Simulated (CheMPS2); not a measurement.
# DMRG/STO-6G run of CSe (SMILES [C][Se]), part 2 of 2

CheMPS2 1.8.12. Earlier steps stand in the parts before.

**3. The triplet: the energy at DMRG/STO-6G**

File prepare.py:

```python
from pyscf import ao2mo, cc, dft, gto, mcscf, mp, scf
from pyscf.tools import fcidump

mol = gto.M(atom="""
C      0.000000     0.000000    -0.008520
Se     0.000000     0.000000     1.662780
""", basis="sto-6g", charge=0, spin=2, verbose=3, max_memory=2000)
print("nao                     : %d" % (mol.nao))
mf = scf.ROHF(mol)
mf.conv_tol = 1e-10
mf.max_cycle = 200
mf.kernel()
if not mf.converged:
    mf = mf.newton().run(mf.mo_coeff, mf.mo_occ)
print(f"E(SCF)                  : {mf.e_tot:.10f}")
ref = scf.UHF(mol).run(mf.make_rdm1(), conv_tol=1e-10)
pt = mp.MP2(ref, frozen=10).run()
mycc = cc.CCSD(ref, frozen=10)
mycc.max_cycle = 150
mycc.kernel()
print("E(MP2)                  : %.10f" % (pt.e_tot))
if mycc.converged:
    print(f"CCSD total energy       : {mycc.e_tot:.10f}")
    print("CCSD(T) total energy    : %.10f" % (mycc.e_tot + mycc.ccsd_t()))
ks = dft.UKS(mol, xc="m06l").set(conv_tol=1e-9, verbose=3).run(mf.make_rdm1())
if ks.converged:
    print(f"E(M06-L)                : {ks.e_tot:.8f}")
ks = dft.UKS(mol, xc="pbe").set(conv_tol=1e-9, verbose=3).run(mf.make_rdm1())
if ks.converged:
    print("E(PBE)                  : %.8f" % (ks.e_tot))
ks = dft.UKS(mol, xc="wb97x").set(conv_tol=1e-9, verbose=3).run(mf.make_rdm1())
if ks.converged:
    print(f"E(wB97X)                : {ks.e_tot:.8f}")
ks = dft.UKS(mol, xc="pbe0").set(conv_tol=1e-9, verbose=3).run(mf.make_rdm1())
if ks.converged:
    print("E(PBE0)                 : %.8f" % (ks.e_tot))
occ_no, mo = mcscf.addons.make_natural_orbitals(mp.MP2(mf.to_uhf(), frozen=10).run())
mf.mo_coeff = mo
cas = mcscf.CASCI(mf, 13, 20)
h1, ecore = cas.get_h1eff()
fcidump.from_integrals("FCIDUMP", h1, cas.get_h2eff(), 13, 20, nuc=ecore, ms=2)
ci = mcscf.CASCI(mf, 13, (11, 9))
ci.fix_spin_(ss=2)
ci.fcisolver.conv_tol = 1e-10
ci.fcisolver.max_cycle = 200
ci.kernel()
print(f"exact diagonalisation   : {ci.e_tot:.10f}")
```

File chemps2.input:

```
FCIDUMP = FCIDUMP
GROUP = 0
MULTIPLICITY = 3
NELECTRONS = 20
IRREP = 0
EXCITATION = 0
SWEEP_STATES = 75, 112, 150, 150
SWEEP_ENERGY_CONV = 1e-04, 1e-04, 1e-04, 1e-06
SWEEP_MAX_SWEEPS = 2, 2, 3, 6
SWEEP_NOISE_PREFAC = 0.05, 0.05, 0.005, 0.0
SWEEP_DVDSON_RTOL = 3e-05, 3e-05, 3e-05, 3e-06
NOCC = 0
NACT = 13
NVIR = 0
MOLCAS_FIEDLER = FALSE
PRINT_CORR = TRUE
TMP_FOLDER = .
```

On the command line:

```console
$ python prepare.py && chemps2 --file=chemps2.input
```

What it wrote:

```text
$ python prepare.py
nao                     : 23
converged SCF energy = -2425.27072037251
E(SCF)                  : -2425.2707203725
SCF not converged.
SCF energy = -2425.30174509219 after 50 cycles  <S^2> = 2.5757377  2S+1 = 3.3619861
E(UMP2) = -2425.33392377828  E_corr = -0.0321786860955227
E(SCS-UMP2) = -2425.33382048043  E_corr = -0.0320753882462633
E(UCCSD) = -2425.366576824533  E_corr = -0.0648317323445837
E(MP2)                  : -2425.3339237783
CCSD total energy       : -2425.3665768245
UCCSD(T) correction = -0.000757435896556851
CCSD(T) total energy    : -2425.3673342604

WARN: HOMO -0.0448744451466522 >= LUMO -0.101251216201801

WARN: HOMO 0.0323370349291275 >= LUMO 0.0170618441603972

WARN: HOMO -0.0434669413283615 >= LUMO -0.100791597779326

WARN: HOMO -0.040375637764451 >= LUMO -0.0632808025523763

WARN: HOMO -0.0402871376820444 >= LUMO -0.0609974726173005

WARN: HOMO -0.0408299238591242 >= LUMO -0.0580592186560687

WARN: HOMO -0.0405899091784017 >= LUMO -0.0590248763476813

WARN: HOMO -0.0405637462215074 >= LUMO -0.0589313996859736

WARN: HOMO -0.0405419733910782 >= LUMO -0.0589155072985863

WARN: HOMO -0.0404994159603799 >= LUMO -0.059296635668076

WARN: HOMO -0.0405185725283503 >= LUMO -0.0595412271355534

WARN: HOMO -0.0406614351684259 >= LUMO -0.0591272843290333

WARN: HOMO -0.0406614444847792 >= LUMO -0.0591085271888198

WARN: HOMO -0.0405646543534351 >= LUMO -0.0591246044938693

WARN: HOMO -0.0409176917399284 >= LUMO -0.0591994194556774

WARN: HOMO -0.0411215046868598 >= LUMO -0.0591928100136507

WARN: HOMO -0.0407696062794667 >= LUMO -0.0592271747775219

WARN: HOMO -0.0407194460032541 >= LUMO -0.0591823625901757

WARN: HOMO -0.0406944797159209 >= LUMO -0.0592011354695213

WARN: HOMO -0.0405265273973389 >= LUMO -0.0592179875009726

WARN: HOMO -0.0404690735487523 >= LUMO -0.0591984466914413

WARN: HOMO -0.0406907941013713 >= LUMO -0.0592038166863433

WARN: HOMO -0.0405146956252659 >= LUMO -0.0592019123886497

WARN: HOMO -0.0404410008505511 >= LUMO -0.0591991266438367

WARN: HOMO -0.0405192750577448 >= LUMO -0.0592132737670952

WARN: HOMO -0.0405532670281449 >= LUMO -0.0592123732403413

WARN: HOMO -0.0404965689384102 >= LUMO -0.0592114112193478

WARN: HOMO -0.0408823427230988 >= LUMO -0.059215826834252

WARN: HOMO -0.0408063358668519 >= LUMO -0.0592164977956586

WARN: HOMO -0.0407128148048602 >= LUMO -0.0592084317210715

WARN: HOMO -0.0408859778019408 >= LUMO -0.0592017820921851

WARN: HOMO -0.0405385616568084 >= LUMO -0.05918131183515

WARN: HOMO -0.0405501327676209 >= LUMO -0.0591891163111606

WARN: HOMO -0.0408560378720089 >= LUMO -0.0592314196239142

WARN: HOMO -0.0407733654069901 >= LUMO -0.0592399710847523

WARN: HOMO -0.0408522753845121 >= LUMO -0.0592285624023619

WARN: HOMO -0.0404865272738894 >= LUMO -0.0592095820315675

WARN: HOMO -0.0405843682507007 >= LUMO -0.0592235226075121

WARN: HOMO -0.0409956773750683 >= LUMO -0.059205642427433

WARN: HOMO -0.0408536536568765 >= LUMO -0.0591941003261591

WARN: HOMO -0.0410238774849881 >= LUMO -0.0592136679150611

WARN: HOMO -0.0404861097924949 >= LUMO -0.0592233592727936

WARN: HOMO -0.0406002733930838 >= LUMO -0.0592477826669395

WARN: HOMO -0.0408392995800568 >= LUMO -0.0592279635654823

WARN: HOMO -0.0406769358143144 >= LUMO -0.0592337308186546

WARN: HOMO -0.0405348834092377 >= LUMO -0.0592287347916626

WARN: HOMO -0.0405909152059917 >= LUMO -0.0592213201898206

WARN: HOMO -0.0406354753349017 >= LUMO -0.0592220444016182

WARN: HOMO -0.0405741545030927 >= LUMO -0.0592023668338528

WARN: HOMO -0.0408090237408717 >= LUMO -0.0592077696586158

SCF not converged.
SCF energy = -2427.05554343428 after 50 cycles  <S^2> = 2.074666  2S+1 = 3.0493711

WARN: HOMO -0.0367678028480071 >= LUMO -0.125528150077059

WARN: HOMO 0.103515233960334 >= LUMO 0.033923788873728

WARN: HOMO -0.0355425091030709 >= LUMO -0.109032619284263

WARN: HOMO -0.0314613454469918 >= LUMO -0.106903352229804

WARN: HOMO -0.0312822272545963 >= LUMO -0.103200938960062

WARN: HOMO -0.0304742923265131 >= LUMO -0.102744700660007

WARN: HOMO -0.0303619264680076 >= LUMO -0.102662702792934

WARN: HOMO -0.0302925332153857 >= LUMO -0.102540104591659

WARN: HOMO -0.0302952243097877 >= LUMO -0.102676151712713

WARN: HOMO -0.0303694343075594 >= LUMO -0.103012741944945

WARN: HOMO -0.0305021386191247 >= LUMO -0.10394487260562

WARN: HOMO -0.0304740807012284 >= LUMO -0.103872442202284

WARN: HOMO -0.0304636394926564 >= LUMO -0.103862136986864

WARN: HOMO -0.0303780185224686 >= LUMO -0.103691747385014

WARN: HOMO -0.0302850638325481 >= LUMO -0.103489328874817

WARN: HOMO -0.0303691180842815 >= LUMO -0.103548327804651

WARN: HOMO -0.0303151615800984 >= LUMO -0.103569732493983

WARN: HOMO -0.0305729395428413 >= LUMO -0.103589285843307

WARN: HOMO -0.0304574926939174 >= LUMO -0.103893113819574

WARN: HOMO -0.0305851821182814 >= LUMO -0.104166439305085

WARN: HOMO -0.0306163035492776 >= LUMO -0.104188344740564

WARN: HOMO -0.0306663411214735 >= LUMO -0.104186658806015

WARN: HOMO -0.0304854224702809 >= LUMO -0.1041745451917

WARN: HOMO -0.0302769927715654 >= LUMO -0.104216216996577

WARN: HOMO -0.0304064987113156 >= LUMO -0.104286825350739

WARN: HOMO -0.0303291400806225 >= LUMO -0.104223888724457

WARN: HOMO -0.0304365120246552 >= LUMO -0.104149992204846

WARN: HOMO -0.0306144293891694 >= LUMO -0.104203610580877

WARN: HOMO -0.0308260885677429 >= LUMO -0.104183094877415

WARN: HOMO -0.0305513745279148 >= LUMO -0.104198961473129

WARN: HOMO -0.030724230448205 >= LUMO -0.104201063810385

WARN: HOMO -0.0306672373248554 >= LUMO -0.104196083047947

WARN: HOMO -0.0306425441494539 >= LUMO -0.104125588945335

WARN: HOMO -0.030425751105581 >= LUMO -0.104141944681949

WARN: HOMO -0.0307784918765677 >= LUMO -0.104043882837769
[... 1 line left out ...]
WARN: HOMO -0.0306293855115412 >= LUMO -0.104187693641038
[... 1 line left out ...]
WARN: HOMO -0.0304171132334785 >= LUMO -0.104143802579187
[... 1 line left out ...]
WARN: HOMO -0.0303722954196984 >= LUMO -0.104143454688306
[... 1 line left out ...]
WARN: HOMO -0.0304833823889295 >= LUMO -0.104168576007129
[... 1 line left out ...]
WARN: HOMO -0.0303332021620194 >= LUMO -0.104195382011261
[... 1 line left out ...]
WARN: HOMO -0.0305555665458075 >= LUMO -0.104198432402235
[... 1 line left out ...]
WARN: HOMO -0.030405509763318 >= LUMO -0.10420617360925
[... 1 line left out ...]
WARN: HOMO -0.0303505851543722 >= LUMO -0.104186610920407
[... 1 line left out ...]
WARN: HOMO -0.0303962403343476 >= LUMO -0.104185072742776
[... 1 line left out ...]
WARN: HOMO -0.0305284862185249 >= LUMO -0.104169151142447
[... 1 line left out ...]
WARN: HOMO -0.0303005492554016 >= LUMO -0.104190286888829
[... 1 line left out ...]
WARN: HOMO -0.0303764853323435 >= LUMO -0.104175711780484
[... 1 line left out ...]
WARN: HOMO -0.030717092557145 >= LUMO -0.104149412201004
[... 1 line left out ...]
WARN: HOMO -0.0306299288397909 >= LUMO -0.104172466737695
[... 1 line left out ...]
WARN: HOMO -0.0304221793450121 >= LUMO -0.104174980034581
[... 1 line left out ...]
SCF not converged.
SCF energy = -2426.40308196156 after 50 cycles  <S^2> = 2.0511124  2S+1 = 3.0338836
converged SCF energy = -2426.90898463267  <S^2> = 2.1065231  2S+1 = 3.0701942
[... 1 line left out ...]
converged SCF energy = -2426.59374710869  <S^2> = 2.0756158  2S+1 = 3.049994
[... 64 lines left out ...]
***     Minimum energy           = -2425.36772124519
***     Maximum discarded weight = 0
[... 26 lines left out ...]
***     Minimum energy           = -2425.36827101515
***     Maximum discarded weight = 9.44949086043266e-07
[... 6 lines left out ...]
***     Minimum energy           = -2425.36827101556
***     Maximum discarded weight = 9.43889644529909e-07
[... 5 lines left out ...]
***     Minimum energy           = -2425.3682714688
***     Maximum discarded weight = 9.98956359454821e-07
[... 7 lines left out ...]
***     Maximum discarded weight during the last sweep     = 9.98956359454821e-07
[... 5 lines left out ...]
***     Minimum energy           = -2425.36827191916
***     Maximum discarded weight = 5.91292385234531e-09
[... 5 lines left out ...]
***     Minimum energy           = -2425.36827195862
***     Maximum discarded weight = 7.85010477880156e-09
[... 7 lines left out ...]
***     Maximum discarded weight during the last sweep     = 7.85010477880156e-09
[... 5 lines left out ...]
***     Minimum energy           = -2425.36827199569
***     Maximum discarded weight = 5.06332958860407e-10
[... 5 lines left out ...]
***     Minimum energy           = -2425.36827199991
***     Maximum discarded weight = 6.61786964123139e-10
[... 7 lines left out ...]
***     Maximum discarded weight during the last sweep     = 6.61786964123139e-10
[... 5 lines left out ...]
***     Minimum energy           = -2425.36827200243
***     Maximum discarded weight = 6.8073171427804e-10
[... 5 lines left out ...]
***     Minimum energy           = -2425.36827200244
***     Maximum discarded weight = 6.80296796425849e-10
[... 6 lines left out ...]
***     Minimum energy encountered during the last sweep   = -2425.36827200244
***     Maximum discarded weight during the last sweep     = 6.80296796425849e-10
******************************************************************
********************************************
***  2-RDM and Correlations calculation  ***
********************************************
   N(N-1)                     = 380
   Double trace of DMRG 2-RDM = 380
   Econst + 0.5 * trace(2DM-A * Ham) = -2425.3682719986
   NOON of irrep A = [ 1.99999798325784 , 1.9999978334806 , 1.99999465909607 , 1.99998799405915 , 1.99992968476048 , 1.99594465902094 , 1.9800192891729 , 1.96460157858705 , 1.83857909645754 , 1.01828964475843 , 1.00555972286743 , 0.168633654444297 , 0.028464200037259 ].
   Single-orbital entropies (Hamiltonian index order is used!) = [ 2.85726040186938e-05 , 2.70239142774558e-05 , 8.97333100349462e-05 , 0.00045697500738788 , 0.00111793215493513 , 0.0318575923059564 , 0.112146689023045 , 0.178058797445462 , 0.521887885478485 , 0.77636896589163 , 0.786453934113715 , 0.533404195453721 , 0.148974328250038 ].
   Idistance(0) = 1.55060678827383
   Idistance(1) = 4.15949451291792
   Idistance(2) = 13.6830215393775
***************************************************
***  Timing information 2-RDM and Correlations  ***
***************************************************
***     Elapsed wall time        = 0.51572 seconds
***************************************************
--------------------------------------------------------
Spin correlation function = 4 * ( < S_i^z S_j^z > - < S_i^z > * < S_j^z > )
Hamiltonian index order is used!

   Columns 1 to 8

    0.000002    0.000000   -0.000000   -0.000000   -0.000000   -0.000000   -0.000000   -0.000000
    0.000000    0.000001   -0.000000   -0.000000   -0.000000   -0.000000   -0.000000   -0.000000
   -0.000000   -0.000000    0.000006   -0.000000    0.000000    0.000000   -0.000000   -0.000000
[... 9 lines of this table left out ...]
    0.000000    0.000000   -0.000001   -0.000001    0.000003    0.000029    0.000805   -0.009134

   Columns 9 to 13

   -0.000000   -0.000000   -0.000000   -0.000001    0.000000
   -0.000000   -0.000000   -0.000000   -0.000001    0.000000
   -0.000001    0.000000    0.000001    0.000001   -0.000001
[... 9 lines of this table left out ...]
    0.002236   -0.002824    0.000169   -0.005212    0.021604

--------------------------------------------------------
Spin-flip correlation function = < S_i^+ S_j^- > + < S_i^- S_j^+ >
Hamiltonian index order is used!

   Columns 1 to 8

    0.000002    0.000000   -0.000000   -0.000000   -0.000000   -0.000000   -0.000000   -0.000000
    0.000000    0.000001   -0.000000   -0.000000   -0.000000   -0.000000   -0.000000   -0.000000
   -0.000000   -0.000000    0.000006   -0.000000    0.000000    0.000000   -0.000000   -0.000000
[... 9 lines of this table left out ...]
    0.000000    0.000000   -0.000001   -0.000001    0.000003    0.000029    0.000805   -0.009134

   Columns 9 to 13

   -0.000000   -0.000000   -0.000000   -0.000001    0.000000
   -0.000000   -0.000000   -0.000000   -0.000001    0.000000
   -0.000001    0.000000    0.000001    0.000001   -0.000001
[... 9 lines of this table left out ...]
    0.002236   -0.002824    0.000169   -0.005212    0.021604

--------------------------------------------------------
Density correlation function = < n_i n_j > - < n_i > * < n_j >
Hamiltonian index order is used!

   Columns 1 to 8

    0.000003    0.000000    0.000001    0.000000    0.000000    0.000000    0.000000    0.000000
    0.000000    0.000003    0.000000    0.000001    0.000000    0.000000    0.000000    0.000000
    0.000001    0.000000    0.000009    0.000000    0.000001    0.000000    0.000000    0.000000
[... 9 lines of this table left out ...]
   -0.000002   -0.000001   -0.000005   -0.000008   -0.000072   -0.004405   -0.005829   -0.027132

   Columns 9 to 13

   -0.000000   -0.000001   -0.000000   -0.000002   -0.000002
   -0.000000   -0.000000   -0.000000   -0.000002   -0.000001
    0.000001   -0.000004   -0.000001   -0.000003   -0.000005
[... 9 lines of this table left out ...]
   -0.013400    0.004195   -0.004898    0.012113    0.039445

--------------------------------------------------------
Singlet diradical correlation function = < d_i,up d_j,down > + < d_i,down d_j,up > - < d_i,up > * < d_j,down > - < d_i,down > * < d_j,up >
Hamiltonian index order is used!

   Columns 1 to 8

   -0.000000    0.000000    0.000001    0.000000    0.000000    0.000000    0.000000    0.000000
    0.000000   -0.000000    0.000000    0.000001    0.000000    0.000000    0.000000    0.000000
    0.000001    0.000000   -0.000000    0.000000    0.000000    0.000000    0.000000    0.000000
[... 9 lines of this table left out ...]
    0.000000    0.000000    0.000001    0.000003    0.000021    0.001153    0.001535    0.011690

   Columns 9 to 13

    0.000000   -0.000000   -0.000000    0.000001    0.000000
    0.000000   -0.000000   -0.000000    0.000001    0.000000
    0.000001   -0.000002   -0.000001    0.000001    0.000001
[... 9 lines of this table left out ...]
    0.004117   -0.000525   -0.002424    0.007842   -0.000233

--------------------------------------------------------
Two-orbital mutual information = 0.5 * ( s1(i) + s1(j) - s2(i,j) ) * ( 1 - delta(i,j) )
Hamiltonian index order is used!

   Columns 1 to 8

    0           0.000001    0.000005    0.000001    0.000001    0.000001    0.000001    0.000001
    0.000001    0           0.000001    0.000004    0.000001    0.000001    0.000001    0.000001
    0.000005    0.000001    0           0.000001    0.000004    0.000003    0.000010    0.000002
[... 9 lines of this table left out ...]
    0.000003    0.000003    0.000010    0.000010    0.000122    0.007365    0.006271    0.045559

   Columns 9 to 13

    0.000001    0.000001    0.000000    0.000003    0.000003
    0.000001    0.000000    0.000000    0.000003    0.000003
    0.000001    0.000015    0.000001    0.000002    0.000010
[... 9 lines of this table left out ...]
    0.010367    0.003915    0.009734    0.010831    0

--------------------------------------------------------
```

Run time: 29 s. Hardware: 1 thread of Arm Neoverse V2, shared host; peak memory 0.17 GiB.

**4. Results**

This closing draws on all 2 parts.

Level: DMRG/STO-6G, 10 core orbitals frozen.

| quantity | value |
| --- | --- |
| run 1, DMRG/STO-6G: total energy | -2425.46656 Eh |
| run 1, DMRG/STO-6G: T1 diagnostic of the CCSD step | 0.025 |
| triplet: total energy | -2425.36827 Eh |
| vertical energy of the triplet above the singlet | 2.675 eV |

At this shape the triplet lies 2.67 eV (62 kcal/mol) above the singlet. In a minimal basis such a difference can be off by several eV, whatever the method. The T1 diagnostic (run 1, DMRG/STO-6G) of 0.025 is above the customary mark for such species, so a single reference may not serve.
